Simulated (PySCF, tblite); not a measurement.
# CH₃F₃Ge: bond homolysis, part 3 of 3

tblite 0.8.0 and PySCF 2.14.0. Atoms count from 0. The steps go on from the part before.

## Step 20: Single point (CF₃ radical): M06-2X/def2-TZVP

Geometry: PBE0-D3(BJ)/def2-SVP.

The job: settings as JSON, then the geometry in Å.

```
{"job": {"kind": "sp", "xc": "M06-2X", "basis": "def2-TZVP", "grid": 3}, "charge": 0, "multiplicity": 2}
F      1.270817    -0.503154     1.309178
C      1.061748    -0.038291     0.101547
F      1.549338    -0.841601    -0.811994
F      1.528276     1.179397    -0.030345
```

What it wrote:

```text
coarse grid: 21080 points
cycle   1  E = -337.4775239812  dE =  7.270e-01  |g| = 5.739e-01  |ddm| = 1.449e+00
cycle   2  E = -337.4610403059  dE =  1.648e-02  |g| = 6.804e-01  |ddm| = 7.485e-01
cycle   3  E = -337.5980240335  dE = -1.370e-01  |g| = 4.781e-02  |ddm| = 2.758e-01
cycle   4  E = -337.5990028832  dE = -9.788e-04  |g| = 1.509e-02  |ddm| = 4.219e-02
cycle   5  E = -337.5992355261  dE = -2.326e-04  |g| = 4.087e-03  |ddm| = 3.688e-02
cycle   6  E = -337.5992631040  dE = -2.758e-05  |g| = 1.110e-03  |ddm| = 1.170e-02
cycle   7  E = -337.5992647879  dE = -1.684e-06  |g| = 2.899e-04  |ddm| = 2.375e-03
final grid: 56904 points
cycle   8  E = -337.5998476660  dE = -3.913e-06  |g| = 1.313e-03  |ddm| = 3.702e-03
cycle   9  E = -337.5998478234  dE = -1.574e-07  |g| = 1.141e-03  |ddm| = 1.081e-03
cycle  10  E = -337.5998481383  dE = -3.149e-07  |g| = 1.734e-04  |ddm| = 4.267e-04
cycle  11  E = -337.5998481506  dE = -1.236e-08  |g| = 5.448e-05  |ddm| = 1.157e-04
cycle  12  E = -337.5998481531  dE = -2.466e-09  |g| = 1.471e-05  |ddm| = 6.272e-05
converged SCF energy = -337.5998481531
```

It took 7.7 s on 1 thread of Arm Neoverse V2, shared host.

## Step 21: Single point (GeH3 radical): M06-2X/def2-TZVP

Geometry: PBE0-D3(BJ)/def2-SVP.

The job: settings as JSON, then the geometry in Å.

```
{"job": {"kind": "sp", "xc": "M06-2X", "basis": "def2-TZVP", "grid": 3}, "charge": 0, "multiplicity": 2}
Ge    -0.988249     0.039920    -0.125524
H     -1.268898     1.306388    -0.959748
H     -1.420031    -1.229940    -0.885915
H     -1.672335     0.123448     1.253608
```

What it wrote:

```text
coarse grid: 14832 points
cycle   1  E = -2078.7258060992  dE = -8.003e-01  |g| = 2.632e-01  |ddm| = 1.077e+00
cycle   2  E = -2078.7321585878  dE = -6.352e-03  |g| = 2.560e-01  |ddm| = 2.815e-01
cycle   3  E = -2078.7410046849  dE = -8.846e-03  |g| = 1.074e-02  |ddm| = 9.335e-02
cycle   4  E = -2078.7411715412  dE = -1.669e-04  |g| = 3.622e-03  |ddm| = 2.916e-02
cycle   5  E = -2078.7411851700  dE = -1.363e-05  |g| = 1.015e-03  |ddm| = 8.900e-03
cycle   6  E = -2078.7411866136  dE = -1.444e-06  |g| = 2.982e-04  |ddm| = 2.091e-03
final grid: 50064 points
cycle   7  E = -2078.7414395011  dE = -1.241e-06  |g| = 6.408e-04  |ddm| = 2.087e-03
cycle   8  E = -2078.7414395670  dE = -6.589e-08  |g| = 6.254e-04  |ddm| = 5.970e-04
cycle   9  E = -2078.7414396220  dE = -5.496e-08  |g| = 5.227e-05  |ddm| = 2.276e-04
cycle  10  E = -2078.7414396278  dE = -5.875e-09  |g| = 1.788e-05  |ddm| = 1.281e-04
converged SCF energy = -2078.7414396278
```

It took 2.3 s on 1 thread of Arm Neoverse V2, shared host.

## Step 22: Geometry optimisation with GFN2-xTB

This step treats CH3F2Ge radical, labelled `F[C](F)[GeH3]` (the label fixes atoms and charge, not where charge and spin sit).

The job: settings as JSON, then the geometry in Å.

```
{"job": {"kind": "relax", "xc": "GFN2-xTB", "basis": "xTB"}, "charge": 0, "multiplicity": 2}
C      0.997600    -0.043100     0.105100
F      1.436100     1.040000     0.748200
F      1.364300    -1.132300     0.805200
Ge    -1.001200     0.059400    -0.146800
H     -1.321400     1.300700    -0.927700
H     -1.432000    -1.226000    -0.884200
H     -1.631000     0.111000     1.257700
```

What it wrote:

```text
step      E/eV     max force
  0    -407.33082    1.049
  1    -407.35974    0.717
  2    -407.39904    0.549
  3    -407.40778    0.381
  4    -407.41652    0.233
  5    -407.41850    0.197
  6    -407.42497    0.218
  7    -407.42843    0.203
  8    -407.43270    0.239
  9    -407.43623    0.189
 10    -407.44033    0.184
 11    -407.44367    0.186
 12    -407.44619    0.144
 13    -407.44810    0.128
 14    -407.44937    0.115
 15    -407.45024    0.106
 16    -407.45085    0.064
 17    -407.45116    0.040
 18    -407.45130    0.030
 19    -407.45136    0.025
 20    -407.45141    0.021
 21    -407.45146    0.029
 22    -407.45151    0.029
 23    -407.45155    0.016
 24    -407.45155    0.004
```

Relaxation path:

```csv
step,energy from step 0 (eV),largest force (eV/Å)
0,0.0000,1.0489
1,-0.0289,0.7167
2,-0.0682,0.5493
3,-0.0770,0.3815
4,-0.0857,0.2331
5,-0.0877,0.1974
6,-0.0941,0.2176
7,-0.0976,0.2034
8,-0.1019,0.2392
9,-0.1054,0.1890
10,-0.1095,0.1845
11,-0.1128,0.1863
12,-0.1154,0.1437
13,-0.1173,0.1282
14,-0.1185,0.1147
15,-0.1194,0.1063
16,-0.1200,0.0640
17,-0.1203,0.0398
18,-0.1205,0.0304
19,-0.1205,0.0251
20,-0.1206,0.0210
21,-0.1206,0.0291
22,-0.1207,0.0289
23,-0.1207,0.0158
24,-0.1207,0.0042
```

Close pairs (by a distance rule), those that changed most:

```csv
bond,before (Å),after (Å),change (Å)
C0–Ge3,2.017,1.934,-0.083
Ge3–H5,1.543,1.486,-0.057
Ge3–H6,1.540,1.500,-0.040
Ge3–H4,1.501,1.486,-0.015
C0–F2,1.346,1.336,-0.009
C0–F1,1.334,1.336,+0.003
```

The end geometry stands in the next job.

## Step 23: Harmonic vibrations with GFN2-xTB

The job: settings as JSON, then the geometry in Å.

```
{"job": {"kind": "ir", "xc": "GFN2-xTB", "basis": "xTB"}, "charge": 0, "multiplicity": 2}
C      0.886778    -0.031830     0.205054
F      1.544206     1.035186     0.668908
F      1.449974    -1.131329     0.714538
Ge    -1.023807     0.045852    -0.087289
H     -1.259018     1.272538    -0.892706
H     -1.368472    -1.191364    -0.835611
H     -1.817217     0.110783     1.184612
```

What it wrote:

```text
mode    cm-1     km/mol
  1      85.4      0.02
  2     169.7      0.81
  3     204.9      2.29
  4     343.3     32.78
  5     507.5     88.11
  6     545.5    113.45
  7     571.3     12.49
  8     749.3    231.94
  9     819.2    137.80
 10     836.3     66.37
 11    1117.8    195.72
 12    1203.0     95.04
 13    1965.5    176.38
 14    2093.7    251.73
 15    2142.8    369.00
ZPE 79.882  H(298)-E 98.093  G(298)-E -1.025 kJ/mol  S 332.44 J/(mol K)
```

Which atoms move in the most intense modes:

```csv
cm⁻¹,km/mol,atoms
546,113.5,"H4 35 %, H5 35 %, H6 14 %"
749,231.9,"H5 39 %, H4 39 %, H6 18 %"
819,137.8,"H5 41 %, H4 41 %, H6 16 %"
1118,195.7,"C0 67 %, F1 16 %, F2 16 %"
1203,95.0,"C0 67 %, F2 16 %, F1 16 %"
1966,176.4,H6 93 %
2094,251.7,"H5 48 %, H4 45 %"
2143,369.0,"H4 51 %, H5 48 %"
```

## Step 24: Geometry optimisation at PBE0-D3(BJ)/def2-SVP

This step treats CH₃F₂Ge radical, labelled `F[C](F)[GeH3]` (the label fixes atoms and charge, not where charge and spin sit).

Settings changed since step 23:

```diff
@@ -1,2 +1,2 @@
-{"job": {"kind": "ir", "xc": "GFN2-xTB", "basis": "xTB"}, "charge": 0, "multiplicity": 2}
+{"job": {"xc": "PBE0", "basis": "def2-SVP", "d3": "d3bj", "grid": 1, "kind": "geom"}, "charge": 0, "multiplicity": 2}
 C      0.886778    -0.031830     0.205054
```

What it wrote:

```text
step   0  E = -2315.57480199  max force = 0.019451
step   1  E = -2315.57594713  max force = 0.010677
step   2  E = -2315.57712685  max force = 0.005327
step   3  E = -2315.57740109  max force = 0.001225
step   4  E = -2315.57745101  max force = 0.000568
step   5  E = -2315.57745786  max force = 0.000308
optimisation converged
```

It took 23 s on 1 thread of Arm Neoverse V2, shared host.

Along the way:

| step | energy from step 0 (eV) | largest force component (eV/Å) |
| --- | --- | --- |
| 0 | 0.0000 | 1.0002 |
| 1 | -0.0312 | 0.5490 |
| 2 | -0.0633 | 0.2739 |
| 3 | -0.0707 | 0.0630 |
| 4 | -0.0721 | 0.0292 |
| 5 | -0.0723 | 0.0158 |

Close pairs (by a distance rule), those that changed most:

| bond | before (Å) | after (Å) | change (Å) |
| --- | --- | --- | --- |
| Ge3–H4 | 1.486 | 1.533 | +0.047 |
| Ge3–H5 | 1.486 | 1.533 | +0.046 |
| Ge3–H6 | 1.500 | 1.543 | +0.042 |
| C0–Ge3 | 1.934 | 1.954 | +0.019 |
| C0–F2 | 1.336 | 1.325 | -0.011 |
| C0–F1 | 1.336 | 1.326 | -0.011 |

The end geometry stands in the next job.

| at the end point | value |
| --- | --- |
| point group (found at 0.08 Å tolerance) | Cs |
| rotational constants (GHz, main isotopes) | 9.673, 2.593, 2.116 |
| dipole moment (D) | 1.53 |
| ⟨S²⟩ | 0.754 |

## Step 25: Harmonic vibrations (CH₃F₂Ge radical): PBE0-D3(BJ)/def2-SVP

The job: settings as JSON, then the geometry in Å.

```
{"job": {"xc": "PBE0", "basis": "def2-SVP", "d3": "d3bj", "grid": 2, "kind": "hessian"}, "charge": 0, "multiplicity": 2}
C      0.905922    -0.006250     0.315501
F      1.441961     1.091029     0.831405
F      1.391909    -1.079618     0.922173
Ge    -0.984833     0.021229    -0.175505
H     -1.196935     1.265984    -1.044479
H     -1.256981    -1.264231    -0.964937
H     -1.890023     0.081869     1.072303
```

What it wrote:

```text
coarse grid: 30616 points
cycle   1  E = -2315.5002208297  dE = -2.503e-01  |g| = 4.851e-01  |ddm| = 1.928e+00
cycle   2  E = -2315.4202705569  dE =  7.995e-02  |g| = 6.967e-01  |ddm| = 7.266e-01
cycle   3  E = -2315.5763260874  dE = -1.561e-01  |g| = 5.689e-02  |ddm| = 4.411e-01
cycle   4  E = -2315.5772905205  dE = -9.644e-04  |g| = 2.063e-02  |ddm| = 4.572e-02
cycle   5  E = -2315.5774387578  dE = -1.482e-04  |g| = 4.478e-03  |ddm| = 2.147e-02
cycle   6  E = -2315.5774558825  dE = -1.712e-05  |g| = 1.304e-03  |ddm| = 9.668e-03
cycle   7  E = -2315.5774575822  dE = -1.700e-06  |g| = 5.854e-04  |ddm| = 3.078e-03
final grid: 63576 points
cycle   8  E = -2315.5774556338  dE = -9.942e-08  |g| = 5.710e-04  |ddm| = 1.444e-03
cycle   9  E = -2315.5774556110  dE =  2.281e-08  |g| = 6.585e-04  |ddm| = 1.272e-03
cycle  10  E = -2315.5774558118  dE = -2.008e-07  |g| = 9.770e-05  |ddm| = 6.463e-04
cycle  11  E = -2315.5774558155  dE = -3.684e-09  |g| = 2.937e-05  |ddm| = 8.449e-05
cycle  12  E = -2315.5774558164  dE = -9.240e-10  |g| = 1.433e-05  |ddm| = 7.125e-05
cycle  13  E = -2315.5774558165  dE = -7.094e-11  |g| = 1.968e-06  |ddm| = 1.325e-05
converged SCF energy = -2315.5774558165

mode    cm-1
  1      99.5
  2     208.7
  3     248.6
  4     385.3
  5     587.0
  6     592.3
  7     641.5
  8     828.2
  9     878.3
 10     879.1
 11    1256.6
 12    1282.9
 13    2133.3
 14    2192.8
 15    2199.3
ZPE 86.211  H(298)-E 103.423  G(298)-E 6.249 kJ/mol  S 325.93 J/(mol K)
```

Wall time 2.4 min (1 thread of Arm Neoverse V2, shared host); peak memory 1.4 GiB.

Zero-point energy 86.21 kJ/mol (xTB gave 79.88).

## Step 26: Single point (CH3F2Ge radical): M06-2X/def2-TZVP

Geometry: PBE0-D3(BJ)/def2-SVP.

Settings changed since step 25:

```diff
@@ -1,2 +1,2 @@
-{"job": {"xc": "PBE0", "basis": "def2-SVP", "d3": "d3bj", "grid": 2, "kind": "hessian"}, "charge": 0, "multiplicity": 2}
+{"job": {"kind": "sp", "xc": "M06-2X", "basis": "def2-TZVP", "grid": 3}, "charge": 0, "multiplicity": 2}
 C      0.905922    -0.006250     0.315501
```

What it wrote:

```text
coarse grid: 30616 points
cycle   1  E = -2316.4445597956  dE = -2.123e-01  |g| = 5.124e-01  |ddm| = 1.644e+00
cycle   2  E = -2316.4287887753  dE =  1.577e-02  |g| = 6.085e-01  |ddm| = 6.101e-01
cycle   3  E = -2316.5301013724  dE = -1.013e-01  |g| = 5.227e-02  |ddm| = 2.521e-01
cycle   4  E = -2316.5310715104  dE = -9.701e-04  |g| = 2.434e-02  |ddm| = 4.399e-02
cycle   5  E = -2316.5313866848  dE = -3.152e-04  |g| = 6.803e-03  |ddm| = 3.392e-02
cycle   6  E = -2316.5314472790  dE = -6.059e-05  |g| = 2.703e-03  |ddm| = 1.636e-02
cycle   7  E = -2316.5314592718  dE = -1.199e-05  |g| = 1.119e-03  |ddm| = 6.630e-03
cycle   8  E = -2316.5314607285  dE = -1.457e-06  |g| = 3.169e-04  |ddm| = 2.160e-03
final grid: 92712 points
cycle   9  E = -2316.5320280940  dE = -5.296e-06  |g| = 1.465e-03  |ddm| = 5.223e-03
cycle  10  E = -2316.5320282359  dE = -1.419e-07  |g| = 1.435e-03  |ddm| = 1.360e-03
cycle  11  E = -2316.5320286913  dE = -4.554e-07  |g| = 1.586e-04  |ddm| = 5.880e-04
cycle  12  E = -2316.5320287060  dE = -1.464e-08  |g| = 9.309e-05  |ddm| = 1.869e-04
cycle  13  E = -2316.5320287113  dE = -5.291e-09  |g| = 2.520e-05  |ddm| = 9.630e-05
converged SCF energy = -2316.5320287113
```

Wall time 18 s (1 thread of Arm Neoverse V2, shared host); peak memory 0.69 GiB.

## Step 27: Bond homolysis: M06-2X/def2-TZVP

This step combines the energies above: geometries from PBE0-D3(BJ)/def2-SVP, zero-point and thermal terms from PBE0-D3(BJ)/def2-SVP.

The job: settings as JSON, then the geometry in Å.

```
{"job": {"kind": "bd", "cap": 8, "geom": {"xc": "PBE0", "basis": "def2-SVP", "d3": "d3bj", "grid": 1}, "hess": 1, "level": {"xc": "M06-2X", "basis": "def2-TZVP", "grid": 3}}, "charge": 0, "multiplicity": 1}
F      1.614785    -0.082878    -1.069523
C      0.981381    -0.036942     0.110375
F      1.446837     1.031306     0.771213
F      1.346842    -1.124680     0.802005
Ge    -0.998682     0.044821    -0.126228
H     -1.318180     1.304564    -0.938999
H     -1.421036    -1.224239    -0.875417
H     -1.631385     0.105197     1.268712
```

Output (the driver's rows laid out field by field):

```text
homolysis bond by bond, M06-2X/def2-TZVP // PBE0-D3(BJ)/def2-SVP

row 1
  atoms                   4 5
  elements                Ge H
  length                  1.5328
  fragments               formula CH2F3Ge, charge 0, multiplicity 2, smiles F[C](F)(F)[GeH2], kept yes, pieces 1, point_group Cs, largest_spin Ge 0.946; formula H, charge 0, multiplicity 2, smiles [H], kept yes, pieces 1
  electronic              358.58
  zero_kelvin             334.43
  enthalpy                340.26
  free_energy             302.17

row 2
  atoms                   1 4
  elements                C Ge
  length                  1.9958
  fragments               formula CF3, charge 0, multiplicity 2, smiles F[C](F)F, kept yes, pieces 1, point_group C3v, largest_spin C 0.805; formula GeH3, charge 0, multiplicity 2, smiles [GeH3], kept yes, pieces 1, point_group C3v, largest_spin Ge 0.986
  electronic              315.4
  zero_kelvin             302.29
  enthalpy                305.67
  free_energy             254.92

row 3
  atoms                   0 1
  elements                F C
  length                  1.34
  fragments               formula F, charge 0, multiplicity 2, smiles [F], kept yes, pieces 1; formula CH3F2Ge, charge 0, multiplicity 2, smiles F[C](F)[GeH3], kept yes, pieces 1, point_group Cs, largest_spin C 0.833
  electronic              513.7
  zero_kelvin             500.73
  enthalpy                505.57
  free_energy             457.09
```

Run time: 9.8 min. Hardware: 1 thread of Arm Neoverse V2, shared host; peak memory 0.69 GiB.

Some single points behind these values are not shown above.

Dissociation energies (kJ/mol, gas phase, 298 K for the thermal columns):

```
  bond               fragments  electronic  enthalpy  free energy
Ge4–H5  F[C](F)(F)[GeH2] + [H]       358.6     340.3        302.2
C1–Ge4       F[C](F)F + [GeH3]       315.4     305.7        254.9
 F0–C1     [F] + F[C](F)[GeH3]       513.7     505.6        457.1
```

## Step 28: Outcome

What follows sums up all 3 parts.

```
                                     quantity                  value
    strongest single infrared mode (GFN2-xTB)  2135 cm⁻¹, 347 km/mol
                 zero-point energy (GFN2-xTB)          21.7 kcal/mol
                                  point group                    C3v
         rotational constants (main isotopes)   5.32, 1.92, 1.92 GHz
bond enthalpy (ΔH), Ge4–H5 (M06-2X/def2-TZVP)           340.3 kJ/mol
bond enthalpy (ΔH), C1–Ge4 (M06-2X/def2-TZVP)           305.7 kJ/mol
 bond enthalpy (ΔH), F0–C1 (M06-2X/def2-TZVP)           505.6 kJ/mol
```

No mode is imaginary among the 18: a minimum at this level. Unscaled tight-binding wavenumbers are off by several per cent, some by more. Its intensities can rank the bands wrongly. Relaxing lowered the energy by 0.064 eV in 5 steps; the close pair that moved most is Ge4–H6, from 1.488 to 1.533 Å (PBE0/def2-SVP). Steps that list no spin-orbit terms leave them out, which matters at and beside the heavy atoms. At M06-2X/def2-TZVP the bond enthalpy (ΔH) runs from 305.7 kJ/mol (C1–Ge4) to 505.6 kJ/mol (F0–C1).
